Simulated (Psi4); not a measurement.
# SnN2H4 (Sn(NH2)2) at CCSD(T)/def2-SVP (core potential)

Aim: the energy change on altering one bond length of SnN2H4 (Sn(NH2)2) at CCSD(T)/def2-SVP (core potential), from 2 runs. 

The calculation is run with Psi4 1.11.

1 further run of the same task is left out (set aside as unsound or not needed).

### 1 The system as given

The species is SnN2H4 (7 atoms), meant as a singlet with charge 0. As SMILES, `[NH2][Sn][NH2]`. The shape comes from GFN2-xTB, which is rough for such elements, and wasn't checked as a minimum. This is one conformer, not always the lowest.

Bond lengths: Sn1–N2 2.042 Å, Sn1–N5 2.042 Å, N2–H3 1.009 Å, N2–H4 1.009 Å, N5–H6 1.009 Å, N5–H7 1.009 Å. Angles: N2–Sn1–N5 94.4°, Sn1–N2–H3 126.1°, Sn1–N2–H4 126.2°, Sn1–N5–H6 126.1°, Sn1–N5–H7 126.3°, H3–N2–H4 107.7°, H6–N5–H7 107.6°.

### 2 A single-point energy at CCSD(T)/def2-SVP (core potential)

job.json

```json
{
 "schema_name": "qcschema_input",
 "schema_version": 1,
 "molecule": {
  "schema_name": "qcschema_molecule",
  "schema_version": 2,
  "symbols": ["Sn", "N", "H", "H", "N", "H", "H"],
  "geometry": [0.01233991, 1.22316303, -2.38969097, 2.8317735, -0.02369717, -0.06780337, 4.70269684, 0.07997321, -0.41649564, 2.6033245, -0.87116374, 1.62527785, -2.82971369, 0.07984093, -0.04244325, -4.69904967, 0.29511853, -0.35419137, -2.62137139, -0.78323479, 1.64532784],
  "molecular_charge": 0,
  "molecular_multiplicity": 1,
  "fix_symmetry": "c1",
  "fix_com": true,
  "fix_orientation": true
 },
 "driver": "energy",
 "model": {
  "method": "ccsd(t)",
  "basis": "def2-SVP"
 },
 "keywords": {
  "puream": true,
  "e_convergence": 1e-09,
  "d_convergence": 1e-08,
  "scf_type": "pk",
  "num_frozen_docc": 6
 }
}
```

Started as:

```sh
psi4 --qcschema job.json -n 1 --memory 1600MB
```

stdout:

```text
[...]
    !!!  WARNING: ECP capability is in beta. Please check occupations closely.  !!!
[...]
  Running in c1 symmetry.
[...]
  Nuclear repulsion =  125.505342271753136
[...]
  Multiplicity = 1
[...]
  Nalpha       = 20
  Nbeta        = 20
[...]
    Number of basis functions: 74
[...]
   @RHF iter   1:  -324.25685675941804   -2.11767e+00   9.55378e-03 ADIIS/DIIS
[...]
   @RHF iter  12:  -324.50238092516986   -2.27374e-12   2.61176e-09 DIIS
[...]
    Orbital Energies [Eh]
    ---------------------
    Doubly Occupied:
       1A    -15.516589     2A    -15.516509     3A     -5.844134
       4A     -4.036347     5A     -4.031479     6A     -4.027156
       7A     -1.306163     8A     -1.304087     9A     -1.301449
      10A     -1.296268    11A     -1.290087    12A     -1.075045
      13A     -1.053114    14A     -0.629864    15A     -0.617319
      16A     -0.603830    17A     -0.494908    18A     -0.394911
      19A     -0.360034    20A     -0.331761
[...]
  @RHF Final Energy:  -324.50238092516986
   => Energetics <=
    Nuclear Repulsion Energy =            125.5053422717531362
    One-Electron Energy =                -777.9533359996996751
    Two-Electron Energy =                 327.9456128027767363
    Total Energy =                       -324.5023809251698594
[...]
 Multipole Moments:
 ------------------------------------------------------------------------------------
     Multipole            Electronic (a.u.)      Nuclear  (a.u.)        Total (a.u.)
 ------------------------------------------------------------------------------------
 L = 1.  Multiply by 2.5417464519 to convert [e a0] to [Debye]
 Dipole X            :         -0.2729187            0.2714970           -0.0014217
 Dipole Y            :        -26.1195413           26.0232862           -0.0962551
 Dipole Z            :         51.0364463          -50.8450090            0.1914373
 Magnitude           :                                                    0.2142785
[...]
      * MP2 total energy                      = -324.947631667480891
[...]
      * CCSD total energy                     = -324.976085199981753
[...]
      * CCSD(T) total energy                  = -324.990564453170009
[...]
```

The result, in JSON:

```text
{
 "driver": "energy",
 "model": {
  "method": "ccsd(t)",
  "basis": "def2-SVP"
 },
 "success": true,
 "return_result": -324.99056445317,
 "properties": {
  "calcinfo_nbasis": 74,
  "calcinfo_nmo": 74,
  "calcinfo_nalpha": 20,
  "calcinfo_nbeta": 20,
  "calcinfo_natom": 7,
  "nuclear_repulsion_energy": 125.50534227175314,
  "return_energy": -324.99056445317,
  "scf_one_electron_energy": -777.9533359996997,
  "scf_two_electron_energy": 327.94561280277674,
  "scf_dipole_moment": [-0.001421745231379834, -0.09625510041008312, 0.19143725113827514],
  "scf_total_energy": -324.50238092516986,
  "scf_iterations": 12,
  "mp2_same_spin_correlation_energy": -0.11141851175582018,
  "mp2_opposite_spin_correlation_energy": -0.3338322305550123,
  "mp2_singles_energy": -2.6493158260071127e-28,
  "mp2_doubles_energy": -0.4452507423108325,
  "mp2_correlation_energy": -0.4452507423108325,
  "mp2_total_energy": -324.9476316674809,
  "ccsd_same_spin_correlation_energy": -0.10033627606181117,
  "ccsd_opposite_spin_correlation_energy": -0.373367998749849,
  "ccsd_singles_energy": 0.0,
  "ccsd_doubles_energy": -0.47370427481166016,
  "ccsd_correlation_energy": -0.47370427481166,
  "ccsd_total_energy": -324.97608519998175,
  "ccsd_iterations": 16,
  "ccsd_prt_pr_correlation_energy": -0.48818352799990267,
  "ccsd_prt_pr_total_energy": -324.99056445317
 }
}
```

Wall time 16 s (1 thread of Intel Xeon 6975P-C (Granite Rapids), shared host); peak memory 0.41 GiB.

### 3 The distorted shape

h4n2sn_ase.py

```python
import numpy as np
from ase.calculators.psi4 import Psi4
from ase import Atoms

mol = Atoms(['Sn', 'N', 'H', 'H', 'N', 'H', 'H'], positions=[
    [0.024669, 0.714559, -1.399002],
    [1.516649, 0.054749, -0.170312],
    [2.506699, 0.109609, -0.354832],
    [1.377620, -0.461000, 0.860060],
    [-1.479281, 0.109539, -0.156892],
    [-2.468491, 0.223459, -0.321862],
    [-1.369031, -0.347181, 0.736238],
])
calc = Psi4(atoms=mol, method='ccsd(t)', basis='def2-SVP', memory='1600MB', num_threads=1, charge=0, multiplicity=1, label='calc')
calc.psi4.set_options({'puream': True, 'e_convergence': 1e-09, 'd_convergence': 1e-08, 'scf_type': 'pk', 'num_frozen_docc': 6})
mol.calc = calc

print(f'energy: {mol.get_potential_energy():.6f} eV')
```

Started as:

```sh
python h4n2sn_ase.py
```

calc.dat:

```text
[...]
    !!!  WARNING: ECP capability is in beta. Please check occupations closely.  !!!
[...]
  Running in c1 symmetry.
[...]
  Nuclear repulsion =  124.809311532491805
[...]
  Multiplicity = 1
[...]
  Nalpha       = 20
  Nbeta        = 20
[...]
    Number of basis functions: 74
[...]
   @RHF iter   1:  -324.23845050749281   -2.18317e+00   9.51063e-03 DIIS/ADIIS
[...]
   @RHF iter  12:  -324.48588342139107   -2.89901e-12   2.50741e-09 DIIS
[...]
    Orbital Energies [Eh]
    ---------------------
    Doubly Occupied:
       1A    -15.530281     2A    -15.516340     3A     -5.844685
       4A     -4.036844     5A     -4.032062     6A     -4.027711
       7A     -1.306620     8A     -1.304547     9A     -1.301978
      10A     -1.296767    11A     -1.290653    12A     -1.068404
      13A     -1.036341    14A     -0.629563    15A     -0.611461
      16A     -0.572942    17A     -0.492442    18A     -0.394168
      19A     -0.359147    20A     -0.331470
[...]
  @RHF Final Energy:  -324.48588342139107
   => Energetics <=
    Nuclear Repulsion Energy =            124.8093115324918045
    One-Electron Energy =                -776.6215379769350875
    Two-Electron Energy =                 327.3263430230521749
    Total Energy =                       -324.4858834213910654
[...]
 Multipole Moments:
 ------------------------------------------------------------------------------------
     Multipole            Electronic (a.u.)      Nuclear  (a.u.)        Total (a.u.)
 ------------------------------------------------------------------------------------
 L = 1.  Multiply by 2.5417464519 to convert [e a0] to [Debye]
 Dipole X            :          0.1295217           -0.1469775           -0.0174558
 Dipole Y            :         12.4550339          -12.5477289           -0.0926949
 Dipole Z            :        -24.3318521           24.5171390            0.1852868
 Magnitude           :                                                    0.2079141
[...]
      * MP2 total energy                      = -324.934694761020864
[...]
      * CCSD total energy                     = -324.963246343729509
[...]
      * CCSD(T) total energy                  = -324.978258527189325
```

Standard output:

```text
energy: -8843.108842 eV
```

Run time: 17 s. Hardware: 1 thread of Intel Xeon 6975P-C (Granite Rapids), shared host; peak memory 0.42 GiB.

### 4 What came out

Level: CCSD(T)/def2-SVP (core potential), 6 core orbitals frozen.

```
                                                         quantity          value
                                        first shape: total energy  -324.99056 Eh
                 first shape: HOMO energy (Hartree–Fock orbitals)       -9.03 eV
                 first shape: LUMO energy (Hartree–Fock orbitals)        1.70 eV
               first shape: HOMO–LUMO gap (Hartree–Fock orbitals)       10.72 eV
         first shape: correlation energy (6 core orbitals frozen)     -488.2 mEh
                                      first shape: (T) correction     -14.48 mEh
                                       first shape: T1 diagnostic          0.016
                                    distorted shape: total energy  -324.97826 Eh
             distorted shape: HOMO energy (Hartree–Fock orbitals)       -9.02 eV
             distorted shape: LUMO energy (Hartree–Fock orbitals)        1.70 eV
           distorted shape: HOMO–LUMO gap (Hartree–Fock orbitals)       10.72 eV
     distorted shape: correlation energy (6 core orbitals frozen)     -492.4 mEh
                                  distorted shape: (T) correction     -15.01 mEh
                                   distorted shape: T1 diagnostic          0.017
energy change with the N2–H4 bond stretched from 1.009 to 1.161 Å       0.335 eV
```

**Reading.** With the N2–H4 bond stretched from 1.009 to 1.161 Å the energy rises by 0.33 eV (7.7 kcal/mol). The first shape isn't relaxed at this level, so the change isn't measured from a minimum. The triples (first shape) make up 3.0 % of the correlation energy. The triples (distorted shape) make up 3.0 % of the correlation energy.
